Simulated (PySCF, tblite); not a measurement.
# C3H2Cl3GaN2OSe, a complex of two parts: infrared bands, NMR shifts, interaction energy and electronic excitations, part 2 of 4

tblite 0.8.0 and PySCF 2.14.0. Atoms count from 0, parts from 1. Earlier steps stand in the parts before.

## (5) Counterpoise and decomposition: PBE0-D3(BJ)/def2-SVP

The job: settings as JSON, then the geometry in Å.

```
{"job": {"kind": "inter", "xc": "PBE0", "basis": "def2-SVP", "disp": "d3bj", "pairs": false}, "charge": 0, "multiplicity": 1, "parts": [{"atoms": "0-8", "charge": 0, "multiplicity": 1}, {"atoms": "9-12", "charge": 0, "multiplicity": 1}]}
O     -2.171877    -1.421787     0.474298
C     -1.298444    -1.206520    -0.357784
C     -0.164599    -0.344755    -0.194525
C      0.170274     0.402491     0.939579
Se     1.688912     1.333017     0.651472
N      1.672239     0.549595    -1.053866
N      0.713324    -0.194600    -1.215767
H     -1.353682    -1.702764    -1.339745
H     -0.395329     0.421804     1.857921
Cl    -3.101571     1.220565     2.098317
Ga    -2.952348    -0.865962     2.450632
Cl    -4.683445    -2.032516     2.395179
Cl    -1.305992    -1.519675     3.617544
```

Method: PBE0-D3(BJ)/def2-SVP interaction energy, counterpoise and uncorrected, gas phase.

Standard output:

```text
part 1, own basis, geometry of the cluster
coarse grid: 43240 points
cycle   1  E = -2700.4635009635  dE =  5.371e-01  |g| = 7.931e-01  |ddm| = 3.982e+00
cycle   2  E = -2697.8988671237  dE =  2.565e+00  |g| = 2.592e+00  |ddm| = 3.273e+00
cycle   3  E = -2700.5277966988  dE = -2.629e+00  |g| = 4.820e-01  |ddm| = 3.207e+00
cycle   4  E = -2700.5864632684  dE = -5.867e-02  |g| = 2.407e-01  |ddm| = 6.246e-01
cycle   5  E = -2700.5965426222  dE = -1.008e-02  |g| = 1.375e-01  |ddm| = 3.745e-01
cycle   6  E = -2700.6001978894  dE = -3.655e-03  |g| = 5.732e-02  |ddm| = 1.638e-01
cycle   7  E = -2700.6009909318  dE = -7.930e-04  |g| = 1.394e-02  |ddm| = 6.926e-02
cycle   8  E = -2700.6010418339  dE = -5.090e-05  |g| = 3.746e-03  |ddm| = 1.772e-02
cycle   9  E = -2700.6010444153  dE = -2.581e-06  |g| = 1.888e-03  |ddm| = 6.136e-03
final grid: 90640 points
cycle  10  E = -2700.6010557261  dE =  2.335e-06  |g| = 3.596e-03  |ddm| = 7.233e-03
cycle  11  E = -2700.6010439322  dE =  1.179e-05  |g| = 7.597e-03  |ddm| = 1.351e-02
cycle  12  E = -2700.6010588948  dE = -1.496e-05  |g| = 6.691e-04  |ddm| = 9.624e-03
cycle  13  E = -2700.6010589945  dE = -9.975e-08  |g| = 1.385e-04  |ddm| = 8.117e-04
cycle  14  E = -2700.6010589989  dE = -4.411e-09  |g| = 2.666e-05  |ddm| = 1.532e-04
cycle  15  E = -2700.6010589991  dE = -1.655e-10  |g| = 7.555e-06  |ddm| = 4.425e-05
converged SCF energy = -2700.6010589991

part 2, own basis, geometry of the cluster
coarse grid: 26368 points
cycle   1  E = -3304.1456490675  dE = -1.630e-01  |g| = 6.597e-01  |ddm| = 2.417e+00
cycle   2  E = -3304.0505034194  dE =  9.515e-02  |g| = 9.786e-01  |ddm| = 1.655e+00
cycle   3  E = -3304.2335010179  dE = -1.830e-01  |g| = 2.693e-02  |ddm| = 1.005e+00
cycle   4  E = -3304.2336586212  dE = -1.576e-04  |g| = 1.105e-02  |ddm| = 4.065e-02
cycle   5  E = -3304.2336929993  dE = -3.438e-05  |g| = 1.643e-03  |ddm| = 1.465e-02
cycle   6  E = -3304.2336937782  dE = -7.789e-07  |g| = 3.667e-04  |ddm| = 2.243e-03
final grid: 48528 points
cycle   7  E = -3304.2336910242  dE = -1.622e-08  |g| = 3.788e-04  |ddm| = 7.324e-04
cycle   8  E = -3304.2336910206  dE =  3.555e-09  |g| = 4.164e-04  |ddm| = 6.232e-04
cycle   9  E = -3304.2336910460  dE = -2.540e-08  |g| = 2.334e-05  |ddm| = 3.223e-04
cycle  10  E = -3304.2336910462  dE = -1.496e-10  |g| = 5.321e-06  |ddm| = 3.279e-05
converged SCF energy = -3304.2336910462

part 1, own basis, relaxed alone
coarse grid: 43240 points
cycle   1  E = -2700.4735423421  dE =  5.437e-01  |g| = 7.775e-01  |ddm| = 3.978e+00
cycle   2  E = -2698.0997389594  dE =  2.374e+00  |g| = 2.518e+00  |ddm| = 3.204e+00
cycle   3  E = -2700.5308832416  dE = -2.431e+00  |g| = 4.787e-01  |ddm| = 3.122e+00
cycle   4  E = -2700.5905140146  dE = -5.963e-02  |g| = 2.188e-01  |ddm| = 6.147e-01
cycle   5  E = -2700.5983607902  dE = -7.847e-03  |g| = 1.350e-01  |ddm| = 3.532e-01
cycle   6  E = -2700.6019424440  dE = -3.582e-03  |g| = 5.381e-02  |ddm| = 1.592e-01
cycle   7  E = -2700.6026328366  dE = -6.904e-04  |g| = 1.402e-02  |ddm| = 6.612e-02
cycle   8  E = -2700.6026847513  dE = -5.191e-05  |g| = 3.525e-03  |ddm| = 1.750e-02
cycle   9  E = -2700.6026870534  dE = -2.302e-06  |g| = 1.697e-03  |ddm| = 5.626e-03
final grid: 90640 points
cycle  10  E = -2700.6027092243  dE =  1.684e-06  |g| = 3.115e-03  |ddm| = 6.276e-03
cycle  11  E = -2700.6027009773  dE =  8.247e-06  |g| = 6.430e-03  |ddm| = 1.126e-02
cycle  12  E = -2700.6027115505  dE = -1.057e-05  |g| = 6.290e-04  |ddm| = 8.034e-03
cycle  13  E = -2700.6027116398  dE = -8.930e-08  |g| = 1.239e-04  |ddm| = 7.450e-04
cycle  14  E = -2700.6027116433  dE = -3.504e-09  |g| = 2.283e-05  |ddm| = 1.302e-04
cycle  15  E = -2700.6027116434  dE = -1.164e-10  |g| = 6.397e-06  |ddm| = 3.736e-05
converged SCF energy = -2700.6027116434

part 2, own basis, relaxed alone
coarse grid: 26368 points
cycle   1  E = -3304.1540572548  dE = -1.230e-01  |g| = 6.536e-01  |ddm| = 2.437e+00
cycle   2  E = -3304.0701482937  dE =  8.391e-02  |g| = 9.525e-01  |ddm| = 1.587e+00
cycle   3  E = -3304.2371195866  dE = -1.670e-01  |g| = 2.664e-02  |ddm| = 9.559e-01
cycle   4  E = -3304.2372783543  dE = -1.588e-04  |g| = 9.744e-03  |ddm| = 3.959e-02
cycle   5  E = -3304.2373041936  dE = -2.584e-05  |g| = 1.249e-03  |ddm| = 1.290e-02
cycle   6  E = -3304.2373046631  dE = -4.695e-07  |g| = 3.457e-04  |ddm| = 1.781e-03
final grid: 48528 points
cycle   7  E = -3304.2372886032  dE = -2.517e-08  |g| = 3.368e-04  |ddm| = 6.973e-04
cycle   8  E = -3304.2372886040  dE = -8.849e-10  |g| = 3.243e-04  |ddm| = 4.804e-04
cycle   9  E = -3304.2372886205  dE = -1.650e-08  |g| = 9.244e-06  |ddm| = 2.427e-04
cycle  10  E = -3304.2372886206  dE = -1.273e-11  |g| = 4.943e-06  |ddm| = 1.573e-05
converged SCF energy = -3304.2372886206

cluster
final grid: 139168 points
cycle   1  E = -6004.8709982588  dE = -4.074e-02  |g| = 9.314e-02  |ddm| = 1.216e+00
cycle   2  E = -6004.8691017793  dE =  1.896e-03  |g| = 1.474e-01  |ddm| = 2.649e-01
cycle   3  E = -6004.8733386466  dE = -4.237e-03  |g| = 3.057e-02  |ddm| = 1.560e-01
cycle   4  E = -6004.8735202598  dE = -1.816e-04  |g| = 8.269e-03  |ddm| = 3.764e-02
cycle   5  E = -6004.8735307513  dE = -1.049e-05  |g| = 5.365e-03  |ddm| = 1.585e-02
cycle   6  E = -6004.8735378124  dE = -7.061e-06  |g| = 1.834e-03  |ddm| = 8.810e-03
cycle   7  E = -6004.8735387536  dE = -9.412e-07  |g| = 4.508e-04  |ddm| = 2.916e-03
cycle   8  E = -6004.8735387980  dE = -4.438e-08  |g| = 1.494e-04  |ddm| = 5.342e-04
cycle   9  E = -6004.8735388028  dE = -4.775e-09  |g| = 5.961e-05  |ddm| = 1.857e-04
cycle  10  E = -6004.8735388035  dE = -7.003e-10  |g| = 2.119e-05  |ddm| = 7.657e-05
converged SCF energy = -6004.8735388035

part 1 in the basis of the cluster
final grid: 139168 points
cycle   1  E = -2700.6050292894  dE = -3.963e-03  |g| = 1.630e-02  |ddm| = 5.580e-01
cycle   2  E = -2700.6049582315  dE =  7.106e-05  |g| = 2.767e-02  |ddm| = 6.123e-02
cycle   3  E = -2700.6051109396  dE = -1.527e-04  |g| = 4.038e-03  |ddm| = 3.435e-02
cycle   4  E = -2700.6051133561  dE = -2.416e-06  |g| = 2.099e-03  |ddm| = 5.560e-03
cycle   5  E = -2700.6051143781  dE = -1.022e-06  |g| = 1.026e-03  |ddm| = 3.554e-03
cycle   6  E = -2700.6051146374  dE = -2.593e-07  |g| = 1.785e-04  |ddm| = 1.282e-03
cycle   7  E = -2700.6051146442  dE = -6.741e-09  |g| = 4.650e-05  |ddm| = 2.347e-04
cycle   8  E = -2700.6051146446  dE = -4.325e-10  |g| = 2.253e-05  |ddm| = 8.205e-05
converged SCF energy = -2700.6051146446

part 2 in the basis of the cluster
final grid: 139168 points
cycle   1  E = -3304.2366676159  dE = -2.973e-03  |g| = 5.554e-03  |ddm| = 4.444e-01
cycle   2  E = -3304.2366783793  dE = -1.076e-05  |g| = 3.575e-03  |ddm| = 2.384e-02
cycle   3  E = -3304.2366814473  dE = -3.068e-06  |g| = 1.591e-03  |ddm| = 6.672e-03
cycle   4  E = -3304.2366820033  dE = -5.560e-07  |g| = 5.889e-04  |ddm| = 2.053e-03
cycle   5  E = -3304.2366820484  dE = -4.513e-08  |g| = 6.563e-05  |ddm| = 4.012e-04
cycle   6  E = -3304.2366820497  dE = -1.212e-09  |g| = 6.656e-06  |ddm| = 8.155e-05
cycle   7  E = -3304.2366820497  dE = -9.095e-12  |g| = 1.766e-06  |ddm| = 1.167e-05
converged SCF energy = -3304.2366820497

Interaction energy (kcal/mol)
  counterpoise      -23.739
  uncorrected       -28.154
  dispersion part    -3.821
  deformation         3.296
  binding           -20.443

Decomposition of the uncorrected value (kcal/mol)
  electrostatic     -29.913
  Pauli              32.741
  orbital           -27.162
  dispersion         -3.821

Charge of each part in the cluster: 0.113 -0.113
```

Run time: 90 s. Hardware: 1 thread of Intel Xeon Platinum 8488C, shared host; peak memory 0.77 GiB.

Contacts at this geometry (a selection, picked against the atoms' radii; other short pairs can be missing):

```csv
atoms,distance (Å),kind (by distance and angle),angle (°)
Ga10···O0,2.20,coordination,–
```

The decomposition goes in steps from the parts' own densities: electrostatics between them unchanged, then the rise on making their orbitals orthogonal (called Pauli here; it holds the exchange-correlation between the parts too, so it can be small or negative at long range), then orbital relaxation, then the dispersion term. Charges of the parts share the cluster's density out in proportion to the parts' own densities.

The SCF energies in the log hold no dispersion term; the tabulated energies do.

The parts:

```csv
part,SMILES,deformation (kcal/mol),HOMO alone (eV),charge in the cluster (e)
1,O=Cc1c[se]nn1,1.03,-7.46,0.113
2,[Cl][Ga]([Cl])[Cl],2.26,-9.32,-0.113
```

## (6) Interaction energy: PBE0-D4/def2-SVP

Same as in step 5 but for these lines:

```diff
@@ -1,2 +1,2 @@
-{"job": {"kind": "inter", "xc": "PBE0", "basis": "def2-SVP", "disp": "d3bj", "pairs": false}, "charge": 0, "multiplicity": 1, "parts": [{"atoms": "0-8", "charge": 0, "multiplicity": 1}, {"atoms": "9-12", "charge": 0, "multiplicity": 1}]}
+{"job": {"kind": "inter", "xc": "PBE0", "basis": "def2-SVP", "disp": "d4"}, "charge": 0, "multiplicity": 1, "parts": [{"atoms": "0-8", "charge": 0, "multiplicity": 1}, {"atoms": "9-12", "charge": 0, "multiplicity": 1}]}
 O     -2.171877    -1.421787     0.474298
```

With the program's defaults for keys left out, this is: PBE0-D4/def2-SVP interaction energy, counterpoise and uncorrected, gas phase.

Standard output:

```text
part 1, own basis, geometry of the cluster
coarse grid: 43240 points
cycle   1  E = -2700.4635009635  dE =  5.371e-01  |g| = 7.931e-01  |ddm| = 3.982e+00
cycle   2  E = -2697.8988671237  dE =  2.565e+00  |g| = 2.592e+00  |ddm| = 3.273e+00
cycle   3  E = -2700.5277966988  dE = -2.629e+00  |g| = 4.820e-01  |ddm| = 3.207e+00
cycle   4  E = -2700.5864632684  dE = -5.867e-02  |g| = 2.407e-01  |ddm| = 6.246e-01
cycle   5  E = -2700.5965426222  dE = -1.008e-02  |g| = 1.375e-01  |ddm| = 3.745e-01
cycle   6  E = -2700.6001978894  dE = -3.655e-03  |g| = 5.732e-02  |ddm| = 1.638e-01
cycle   7  E = -2700.6009909318  dE = -7.930e-04  |g| = 1.394e-02  |ddm| = 6.926e-02
cycle   8  E = -2700.6010418339  dE = -5.090e-05  |g| = 3.746e-03  |ddm| = 1.772e-02
cycle   9  E = -2700.6010444153  dE = -2.581e-06  |g| = 1.888e-03  |ddm| = 6.136e-03
final grid: 90640 points
cycle  10  E = -2700.6010557261  dE =  2.335e-06  |g| = 3.596e-03  |ddm| = 7.233e-03
cycle  11  E = -2700.6010439322  dE =  1.179e-05  |g| = 7.597e-03  |ddm| = 1.351e-02
cycle  12  E = -2700.6010588948  dE = -1.496e-05  |g| = 6.691e-04  |ddm| = 9.624e-03
cycle  13  E = -2700.6010589945  dE = -9.975e-08  |g| = 1.385e-04  |ddm| = 8.117e-04
cycle  14  E = -2700.6010589989  dE = -4.411e-09  |g| = 2.666e-05  |ddm| = 1.532e-04
cycle  15  E = -2700.6010589991  dE = -1.655e-10  |g| = 7.555e-06  |ddm| = 4.425e-05
converged SCF energy = -2700.6010589991

part 2, own basis, geometry of the cluster
coarse grid: 26368 points
cycle   1  E = -3304.1456490675  dE = -1.630e-01  |g| = 6.597e-01  |ddm| = 2.417e+00
cycle   2  E = -3304.0505034194  dE =  9.515e-02  |g| = 9.786e-01  |ddm| = 1.655e+00
cycle   3  E = -3304.2335010179  dE = -1.830e-01  |g| = 2.693e-02  |ddm| = 1.005e+00
cycle   4  E = -3304.2336586212  dE = -1.576e-04  |g| = 1.105e-02  |ddm| = 4.065e-02
cycle   5  E = -3304.2336929993  dE = -3.438e-05  |g| = 1.643e-03  |ddm| = 1.465e-02
cycle   6  E = -3304.2336937782  dE = -7.789e-07  |g| = 3.667e-04  |ddm| = 2.243e-03
final grid: 48528 points
cycle   7  E = -3304.2336910242  dE = -1.622e-08  |g| = 3.788e-04  |ddm| = 7.324e-04
cycle   8  E = -3304.2336910206  dE =  3.555e-09  |g| = 4.164e-04  |ddm| = 6.232e-04
cycle   9  E = -3304.2336910460  dE = -2.540e-08  |g| = 2.334e-05  |ddm| = 3.223e-04
cycle  10  E = -3304.2336910462  dE = -1.496e-10  |g| = 5.321e-06  |ddm| = 3.279e-05
converged SCF energy = -3304.2336910462

part 1, own basis, relaxed alone
coarse grid: 43240 points
cycle   1  E = -2700.4735423421  dE =  5.437e-01  |g| = 7.775e-01  |ddm| = 3.978e+00
cycle   2  E = -2698.0997389594  dE =  2.374e+00  |g| = 2.518e+00  |ddm| = 3.204e+00
cycle   3  E = -2700.5308832416  dE = -2.431e+00  |g| = 4.787e-01  |ddm| = 3.122e+00
cycle   4  E = -2700.5905140146  dE = -5.963e-02  |g| = 2.188e-01  |ddm| = 6.147e-01
cycle   5  E = -2700.5983607902  dE = -7.847e-03  |g| = 1.350e-01  |ddm| = 3.532e-01
cycle   6  E = -2700.6019424440  dE = -3.582e-03  |g| = 5.381e-02  |ddm| = 1.592e-01
cycle   7  E = -2700.6026328366  dE = -6.904e-04  |g| = 1.402e-02  |ddm| = 6.612e-02
cycle   8  E = -2700.6026847513  dE = -5.191e-05  |g| = 3.525e-03  |ddm| = 1.750e-02
cycle   9  E = -2700.6026870534  dE = -2.302e-06  |g| = 1.697e-03  |ddm| = 5.626e-03
final grid: 90640 points
cycle  10  E = -2700.6027092243  dE =  1.684e-06  |g| = 3.115e-03  |ddm| = 6.276e-03
cycle  11  E = -2700.6027009773  dE =  8.247e-06  |g| = 6.430e-03  |ddm| = 1.126e-02
cycle  12  E = -2700.6027115505  dE = -1.057e-05  |g| = 6.290e-04  |ddm| = 8.034e-03
cycle  13  E = -2700.6027116398  dE = -8.930e-08  |g| = 1.239e-04  |ddm| = 7.450e-04
cycle  14  E = -2700.6027116433  dE = -3.504e-09  |g| = 2.283e-05  |ddm| = 1.302e-04
cycle  15  E = -2700.6027116434  dE = -1.164e-10  |g| = 6.397e-06  |ddm| = 3.736e-05
converged SCF energy = -2700.6027116434

part 2, own basis, relaxed alone
coarse grid: 26368 points
cycle   1  E = -3304.1540572548  dE = -1.230e-01  |g| = 6.536e-01  |ddm| = 2.437e+00
cycle   2  E = -3304.0701482937  dE =  8.391e-02  |g| = 9.525e-01  |ddm| = 1.587e+00
cycle   3  E = -3304.2371195866  dE = -1.670e-01  |g| = 2.664e-02  |ddm| = 9.559e-01
cycle   4  E = -3304.2372783543  dE = -1.588e-04  |g| = 9.744e-03  |ddm| = 3.959e-02
cycle   5  E = -3304.2373041936  dE = -2.584e-05  |g| = 1.249e-03  |ddm| = 1.290e-02
cycle   6  E = -3304.2373046631  dE = -4.695e-07  |g| = 3.457e-04  |ddm| = 1.781e-03
final grid: 48528 points
cycle   7  E = -3304.2372886032  dE = -2.517e-08  |g| = 3.368e-04  |ddm| = 6.973e-04
cycle   8  E = -3304.2372886040  dE = -8.849e-10  |g| = 3.243e-04  |ddm| = 4.804e-04
cycle   9  E = -3304.2372886205  dE = -1.650e-08  |g| = 9.244e-06  |ddm| = 2.427e-04
cycle  10  E = -3304.2372886206  dE = -1.273e-11  |g| = 4.943e-06  |ddm| = 1.573e-05
converged SCF energy = -3304.2372886206

cluster
final grid: 139168 points
cycle   1  E = -6004.8709982588  dE = -4.074e-02  |g| = 9.314e-02  |ddm| = 1.216e+00
cycle   2  E = -6004.8691017792  dE =  1.896e-03  |g| = 1.474e-01  |ddm| = 2.649e-01
cycle   3  E = -6004.8733386466  dE = -4.237e-03  |g| = 3.057e-02  |ddm| = 1.560e-01
cycle   4  E = -6004.8735202598  dE = -1.816e-04  |g| = 8.269e-03  |ddm| = 3.764e-02
cycle   5  E = -6004.8735307513  dE = -1.049e-05  |g| = 5.365e-03  |ddm| = 1.585e-02
cycle   6  E = -6004.8735378124  dE = -7.061e-06  |g| = 1.834e-03  |ddm| = 8.810e-03
cycle   7  E = -6004.8735387536  dE = -9.412e-07  |g| = 4.508e-04  |ddm| = 2.916e-03
cycle   8  E = -6004.8735387980  dE = -4.438e-08  |g| = 1.494e-04  |ddm| = 5.342e-04
cycle   9  E = -6004.8735388028  dE = -4.783e-09  |g| = 5.961e-05  |ddm| = 1.857e-04
cycle  10  E = -6004.8735388035  dE = -6.930e-10  |g| = 2.119e-05  |ddm| = 7.657e-05
converged SCF energy = -6004.8735388035

part 1 in the basis of the cluster
final grid: 139168 points
cycle   1  E = -2700.6050292894  dE = -3.963e-03  |g| = 1.630e-02  |ddm| = 5.580e-01
cycle   2  E = -2700.6049582315  dE =  7.106e-05  |g| = 2.767e-02  |ddm| = 6.123e-02
cycle   3  E = -2700.6051109396  dE = -1.527e-04  |g| = 4.038e-03  |ddm| = 3.435e-02
cycle   4  E = -2700.6051133561  dE = -2.416e-06  |g| = 2.099e-03  |ddm| = 5.560e-03
cycle   5  E = -2700.6051143781  dE = -1.022e-06  |g| = 1.026e-03  |ddm| = 3.554e-03
cycle   6  E = -2700.6051146374  dE = -2.593e-07  |g| = 1.785e-04  |ddm| = 1.282e-03
cycle   7  E = -2700.6051146442  dE = -6.741e-09  |g| = 4.650e-05  |ddm| = 2.347e-04
cycle   8  E = -2700.6051146446  dE = -4.320e-10  |g| = 2.253e-05  |ddm| = 8.205e-05
converged SCF energy = -2700.6051146446

part 2 in the basis of the cluster
final grid: 139168 points
cycle   1  E = -3304.2366676159  dE = -2.973e-03  |g| = 5.554e-03  |ddm| = 4.444e-01
cycle   2  E = -3304.2366783793  dE = -1.076e-05  |g| = 3.575e-03  |ddm| = 2.384e-02
cycle   3  E = -3304.2366814473  dE = -3.068e-06  |g| = 1.591e-03  |ddm| = 6.672e-03
cycle   4  E = -3304.2366820033  dE = -5.560e-07  |g| = 5.889e-04  |ddm| = 2.053e-03
cycle   5  E = -3304.2366820484  dE = -4.513e-08  |g| = 6.563e-05  |ddm| = 4.012e-04
cycle   6  E = -3304.2366820497  dE = -1.213e-09  |g| = 6.656e-06  |ddm| = 8.155e-05
cycle   7  E = -3304.2366820497  dE = -1.137e-11  |g| = 1.766e-06  |ddm| = 1.167e-05
converged SCF energy = -3304.2366820497

Interaction energy (kcal/mol)
  counterpoise      -24.340
  uncorrected       -28.755
  dispersion part    -4.422
  deformation         3.298
  binding           -21.042

Decomposition of the uncorrected value (kcal/mol)
  electrostatic     -29.913
  Pauli              32.741
  orbital           -27.162
  dispersion         -4.422

Charge of each part in the cluster: 0.113 -0.113
```

It took 90 s on 1 thread of Intel Xeon Platinum 8488C, shared host; peak memory 0.77 GiB.

In short: -24.34 kcal/mol with counterpoise, basis-set superposition error 4.41.

(Part 2 of 4 ends here.)
